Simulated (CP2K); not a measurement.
# SiHCl2OF (SMILES O[Si](F)(Cl)Cl): GFN1-xTB

Aim: the vertical singlet–triplet gap of SiHCl2OF at GFN1-xTB, from 2 runs. 

The calculation is run with CP2K 2026.2.

11 further runs of the same task are left out: 6 that didn't finish, 5 set aside as unsound or not needed. Runs told in other sessions of the task aren't counted.

### 1 The structure to begin with

The species is SiHCl2OF (6 atoms), meant as a singlet with charge 0. SMILES: `O[Si](F)(Cl)Cl`. Geometry: relaxed at PBE0-D4/def2-TZVP. This is one conformer, not always the lowest.

Bond lengths: O1–Si2 1.612 Å, Si2–F3 1.579 Å, Si2–Cl4 2.026 Å, Si2–Cl5 2.011 Å, O1–H6 0.959 Å. Angles: O1–Si2–F3 111.1°, O1–Si2–Cl4 111.7°, O1–Si2–Cl5 107.8°, F3–Si2–Cl4 106.6°, F3–Si2–Cl5 108.3°, Cl4–Si2–Cl5 111.3°, Si2–O1–H6 118.9°.

### 2 A single-point energy at GFN1-xTB

The input, molecule.inp:

```
&FORCE_EVAL
    METHOD QS
    &DFT
        &QS
            METHOD XTB
            EPS_DEFAULT 1.0E-10
            &XTB
                GFN_TYPE 1
                CHECK_ATOMIC_CHARGES F
            &END XTB
        &END QS
        &POISSON
            PERIODIC NONE
            POISSON_SOLVER ANALYTIC
        &END POISSON
        # SCF settings
        &SCF
            SCF_GUESS ATOMIC
            EPS_SCF 1.0E-06
            MAX_SCF 100
            ADDED_MOS 4
            &DIAGONALIZATION
                ALGORITHM STANDARD
            &END DIAGONALIZATION
            &MIXING
                METHOD BROYDEN_MIXING
                ALPHA 0.4
                NBUFFER 8
            &END MIXING
            &SMEAR ON
                METHOD FERMI_DIRAC
                ELECTRONIC_TEMPERATURE [K] 300
            &END SMEAR
        &END SCF
        # extra output
        &PRINT
            &MOMENTS
                PERIODIC F
                REFERENCE COM
                MAX_MOMENT 1
            &END MOMENTS
            &MO ON
                ENERGIES T
                OCCUPATION_NUMBERS T
                NDIGITS 6
                &EACH
                    QS_SCF 0
                &END EACH
                ADD_LAST NUMERIC
            &END MO
            &HIRSHFELD OFF
            &END HIRSHFELD
        &END PRINT
    &END DFT
    # atoms, cell and kinds
    &SUBSYS
        # vacuum box
        &CELL
            ABC 12.5 13 13
            PERIODIC NONE
        &END CELL
        &COORD
            UNIT bohr
            O     -0.9594140     0.8573687     2.1212176
            Si     0.4147949     0.0253223    -0.4675182
            F      2.9918144    -1.3732640     0.0839038
            Cl    -1.7410047    -2.4054324    -2.4936826
            Cl     1.1678507     3.1821098    -2.4462505
            H     -1.7944839    -0.4072360     3.1152135
        &END COORD
        &TOPOLOGY
            &CENTER_COORDINATES
            &END CENTER_COORDINATES
        &END TOPOLOGY
    &END SUBSYS
&END FORCE_EVAL

&GLOBAL
    PROJECT molecule
    RUN_TYPE ENERGY
    PRINT_LEVEL MEDIUM
&END GLOBAL
```

Launch:

```
$ OMP_NUM_THREADS=1 cp2k.psmp -i molecule.inp -o molecule.out
```

Output:

```text
CP2K| version string:                                       CP2K version 2026.2
[...]
 GLOBAL| Method name                                                        CP2K
[...]
 GLOBAL| Run type                                                         ENERGY
[...]
                             - Atoms:                                          6
[...]
                             - Spherical basis functions:                     37
[...]
 Number of electrons:                                                         32
[...]
     1 NoMix/Diag. 0.40E+00    0.0     0.82213074       -20.8692614260 -2.09E+01
[...]
    55 Broy./Diag. 0.40E+00    0.0     0.00000074       -21.0179642018 -5.67E-07
  *** SCF run converged in    55 steps ***
[...]
  Fermi energy:                                                -0.18768030416426
[...]
 TB_DIPOLE| Moment [Debye]         -1.42815535      -0.49071451       0.71053722
 TB_DIPOLE| Derivative [a.u.]       0.00000000       0.00000000       0.00000000
[...]
 ENERGY| Total FORCE_EVAL ( QS ) energy [hartree]            -21.017964201797636
[...]
```

Wall time 0.58 s (1 thread of Arm Neoverse N1, shared host); peak memory 0.15 GiB.

### 3 The triplet, same level

The input, gas.inp:

```
&GLOBAL
  PROJECT_NAME gas
  RUN_TYPE ENERGY
  PRINT_LEVEL MEDIUM
&END GLOBAL

&FORCE_EVAL
  METHOD QUICKSTEP
  &DFT
    CHARGE 0
    MULTIPLICITY 3
    UKS T
    &QS
      METHOD XTB
      EPS_DEFAULT 1.0E-10
      &XTB
        GFN_TYPE 1
        CHECK_ATOMIC_CHARGES F
      &END XTB
    &END QS
    &POISSON
      PERIODIC NONE
      POISSON_SOLVER ANALYTIC
    &END POISSON
    &SCF
      SCF_GUESS ATOMIC
      EPS_SCF 1.0E-06
      MAX_SCF 40
      &OT ON
        MINIMIZER CG
        PRECONDITIONER FULL_SINGLE_INVERSE
      &END OT
      &OUTER_SCF
        EPS_SCF 1.0E-06
        MAX_SCF 10
      &END OUTER_SCF
    &END SCF
    &PRINT
      &MOMENTS
        PERIODIC F
        REFERENCE COM
        MAX_MOMENT 1
      &END MOMENTS
      &MO_CUBES
        NLUMO 3
        NHOMO -1
        WRITE_CUBE F
      &END MO_CUBES
      &HIRSHFELD OFF
      &END HIRSHFELD
    &END PRINT
  &END DFT
  &SUBSYS
    &CELL
      ABC [angstrom] 12.5 13 13
      PERIODIC NONE
    &END CELL
    &COORD
      UNIT bohr
      O     -0.9594140     0.8573687     2.1212176
      Si     0.4147949     0.0253223    -0.4675182
      F      2.9918144    -1.3732640     0.0839038
      Cl    -1.7410047    -2.4054324    -2.4936826
      Cl     1.1678507     3.1821098    -2.4462505
      H     -1.7944839    -0.4072360     3.1152135
    &END COORD
    &TOPOLOGY
      &CENTER_COORDINATES
      &END CENTER_COORDINATES
    &END TOPOLOGY
  &END SUBSYS
&END FORCE_EVAL
```

Launch:

```
$ OMP_NUM_THREADS=1 cp2k.psmp -i gas.inp > gas.out 2>&1
```

Output:

```text
CP2K| version string:                                       CP2K version 2026.2
[...]
 GLOBAL| Method name                                                        CP2K
[...]
 GLOBAL| Run type                                                         ENERGY
[...]
                             - Atoms:                                          6
[...]
                             - Spherical basis functions:                     37
[...]
 Number of electrons:                                                         17
[...]
     1 OT CG       0.80E-01    0.0     0.04896494       -20.5399153228 -2.05E+01
[...]
     2 OT CG       0.94E-01    0.0     0.00000096       -20.6987672774 -1.60E-10
  *** SCF run converged in     2 steps ***
[...]
 TB_DIPOLE| Moment [Debye]         -1.38653352      -0.08530971      -1.83104242
 TB_DIPOLE| Derivative [a.u.]       0.00000000       0.00000000       0.00000000
[...]
 ENERGY| Total FORCE_EVAL ( QS ) energy [hartree]            -20.698767277430409
[...]
```

Wall time 1.6 s (1 thread of Arm Neoverse N1, shared host); peak memory 0.15 GiB.

### 4 Results

At GFN1-xTB:

| quantity | value |
| --- | --- |
| singlet: total energy | -21.01796 Eh |
| singlet: dipole moment (from atomic charges alone) | 1.67 D |
| singlet: HOMO energy | -12.52 eV |
| singlet: LUMO energy | -4.23 eV |
| singlet: HOMO–LUMO gap | 8.29 eV |
| singlet: dispersion energy | -6.17 kJ/mol |
| triplet: total energy | -20.69877 Eh |
| triplet: dipole moment (from atomic charges alone) | 2.30 D |
| triplet: HOMO energy (highest over α and β) | -3.38 eV |
| triplet: dispersion energy | -6.17 kJ/mol |
| vertical energy of the triplet above the singlet | 8.686 eV |

What this shows: The method runs without spin polarisation, so open shells lack the exchange term that lowers high spin: such gaps come out too high and can have the wrong sign. At this shape the triplet lies 8.69 eV (838 kJ/mol) above the singlet. The dipole (singlet) comes from point charges on the atoms alone, without atomic dipoles, so it is partial. The dipole (triplet) comes from point charges on the atoms alone, without atomic dipoles, so it is partial.
